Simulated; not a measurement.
# revPBE/6-31G(d) (spherical functions) run of C2H7AlO (SMILES C[CH2][AlH][OH])

What is the vertical ionisation energy of C2H7AlO at revPBE/6-31G* (spherical functions)? 

Program for the calculation: unnamed code.

61 further runs of the same task are left out: 61 set aside as unsound or not needed.

### Step 1. The molecule

C2H7AlO has 11 atoms, charge 0, and is taken as a singlet. SMILES: `C[CH2][AlH][OH]`. Geometry: relaxed at PBE0-D4/def2-TZVP. This is one conformer, not always the lowest.

Bond lengths: C1–C2 1.529 Å, C2–Al3 1.957 Å, Al3–O4 1.701 Å, C1–H5 1.094 Å, C1–H6 1.094 Å, C1–H7 1.094 Å, C2–H8 1.098 Å, C2–H9 1.098 Å, Al3–H10 1.582 Å, O4–H11 0.956 Å. Some angles: C1–C2–Al3 116.3°, C2–Al3–O4 121.1°, C1–C2–H8 110.2°, C1–C2–H9 110.2°, Al3–C2–H8 107.6°, Al3–C2–H9 107.6°, C2–C1–H5 111.7°, C2–C1–H6 112.3°, C2–C1–H7 111.7°, C2–Al3–H10 123.9°.

### Step 2. The energy at revPBE/6-31G(d) (spherical functions)

job.yaml reads:

```yaml
crystal:
  periodic: [false, false, false]
  atoms:
    - {symbol: C, position_ang: [-1.111600, 0.829400, 0.106400]}
    - {symbol: C, position_ang: [0.175900, 0.388000, 0.802000]}
    - {symbol: Al, position_ang: [1.254500, -0.947900, -0.137800]}
    - {symbol: O, position_ang: [0.762600, -1.576800, -1.639300]}
    - {symbol: H, position_ang: [-1.791000, -0.011900, -0.058700]}
    - {symbol: H, position_ang: [-1.662600, 1.575000, 0.687600]}
    - {symbol: H, position_ang: [-0.910600, 1.273300, -0.872900]}
    - {symbol: H, position_ang: [-0.049300, -0.010000, 1.800700]}
    - {symbol: H, position_ang: [0.818800, 1.256800, 0.997900]}
    - {symbol: H, position_ang: [2.622300, -1.522700, 0.412400]}
    - {symbol: H, position_ang: [-0.043800, -1.310100, -2.077800]}
basis:
  gaussian: {orbitals: 6-31G_st_-spherical.json}
hamiltonian: {xc: {name: revPBE}}
accuracy: high
output: {orbitals: {seedname: orbitals}}
```

The basis set 6-31G* is read from a file made from the Basis Set Exchange's data (not shown).

Run with:

```console
$ dft run job.yaml --threads 1 --pin off --max-ram 3480MiB --events-out events.jsonl --progress --plain --runs-dir runs
```

Output:

```text
Warning: RAYON_NUM_THREADS=1 ignored (pool sized by the plan → 1); use --threads N
Functional definition: revPBE
  name "revPBE"
  parameter kappa = 1.245
  parameter beta = 0.06672455060314922
  exchange = pbe_x(kappa = kappa, mu = beta*pi^2/3)
  correlation = pbe_c(beta = beta)
1781 factors; integrals over basis functions are off by at most 3.5e-9 eV
mean field evaluation 1: about -10816.2019 eV, gradient 7.9e1 eV
mean field evaluation 2: about -10761.6747 eV, gradient 1.6e2 eV
mean field evaluation 4: about -10829.4038 eV, gradient 1.2e1 eV
mean field evaluation 8: about -10829.7636 eV, gradient 8.6e-1 eV
mean field evaluation 16: about -10829.7654 eV, gradient 3.1e-5 eV
mean field -10829.76542959 eV, -397.9865388589 hartree, gradient 5.3e-8 eV, S^2 0.000000; 0 other end points of the search recorded, 0 dependent functions left out
reference -10829.76543484 eV, -397.9865390518 hartree; 20, 20 occupied and 54, 54 virtual orbitals, 1781 factors
Total energy: -10829.76543484 eV, -397.9865390518 hartree
```

Wall time 6 s (1 thread of Arm Neoverse V2, shared host); peak memory 0.2 GiB.

### Step 3. The doublet cation

input.yaml reads:

```yaml
basis:
  gaussian: {orbitals: 6-31G_st_-spherical.json}
crystal:
  periodic: [false, false, false]
  atoms:
    - symbol: C
      position_ang: [-1.111600, 0.829400, 0.106400]
    - symbol: C
      position_ang: [0.175900, 0.388000, 0.802000]
    - symbol: Al
      position_ang: [1.254500, -0.947900, -0.137800]
    - symbol: O
      position_ang: [0.762600, -1.576800, -1.639300]
    - symbol: H
      position_ang: [-1.791000, -0.011900, -0.058700]
    - symbol: H
      position_ang: [-1.662600, 1.575000, 0.687600]
    - symbol: H
      position_ang: [-0.910600, 1.273300, -0.872900]
    - symbol: H
      position_ang: [-0.049300, -0.010000, 1.800700]
    - symbol: H
      position_ang: [0.818800, 1.256800, 0.997900]
    - symbol: H
      position_ang: [2.622300, -1.522700, 0.412400]
    - symbol: H
      position_ang: [-0.043800, -1.310100, -2.077800]
total_charge: 1
magnetization: {spin_polarized: true, initial_magnetization: 1}
hamiltonian: {xc: {name: revPBE}}
accuracy: high
output: {orbitals: {seedname: orbitals}}
```

The basis set 6-31G* is read from a file made from the Basis Set Exchange's data (not shown).

Run with:

```console
$ dft run input.yaml --threads 1 --pin off --max-ram 3480MiB --events-out events.jsonl --progress --plain --runs-dir runs
```

Output, shortened:

```text
Warning: RAYON_NUM_THREADS=1 ignored (pool sized by the plan → 1); use --threads N
[... 6 set-up lines as earlier in the session ...]
1779 factors; integrals over basis functions are off by at most 3.5e-9 eV
mean field evaluation 1: about -10791.3429 eV, gradient 7.8e1 eV
mean field evaluation 2: about -10596.3938 eV, gradient 1.7e2 eV
mean field evaluation 4: about -10806.0921 eV, gradient 5.1e1 eV
mean field evaluation 8: about -10820.6389 eV, gradient 1.4e0 eV
mean field evaluation 16: about -10820.6418 eV, gradient 3.2e-3 eV
mean field evaluation 32: about -10819.0575 eV, gradient 1.4e1 eV
mean field -10820.64184467 eV, -397.6512532973 hartree, gradient 6.9e-8 eV, S^2 0.753396; 6 other end points of the search recorded, 0 dependent functions left out
reference -10820.64184992 eV, -397.6512534899 hartree; 20, 19 occupied and 54, 55 virtual orbitals, 1779 factors
Total energy: -10820.64184992 eV, -397.6512534899 hartree
```

Run time: 12 s. Hardware: 1 thread of Arm Neoverse V2, shared host; peak memory 0.27 GiB.

### Step 4. Summary of results

Level: revPBE/6-31G* (spherical functions).

| quantity | value |
| --- | --- |
| singlet C2H7AlO: total energy | -397.98654 Eh |
| singlet C2H7AlO: HOMO energy | -5.98 eV |
| singlet C2H7AlO: LUMO energy | -0.93 eV |
| singlet C2H7AlO: HOMO–LUMO gap | 5.05 eV |
| doublet cation: total energy | -397.65125 Eh |
| doublet cation: HOMO energy (highest over α and β) | -12.89 eV |
| doublet cation: LUMO energy (lowest over α and β) | -12.22 eV |
| doublet cation: ⟨S²⟩ | 0.753 |
| vertical ionisation energy (to the doublet cation) | 9.124 eV |

The vertical ionisation energy comes to 9.12 eV (880 kJ/mol). The negative HOMO energy of the first species, 5.98 eV, lies 3.15 eV below that difference.
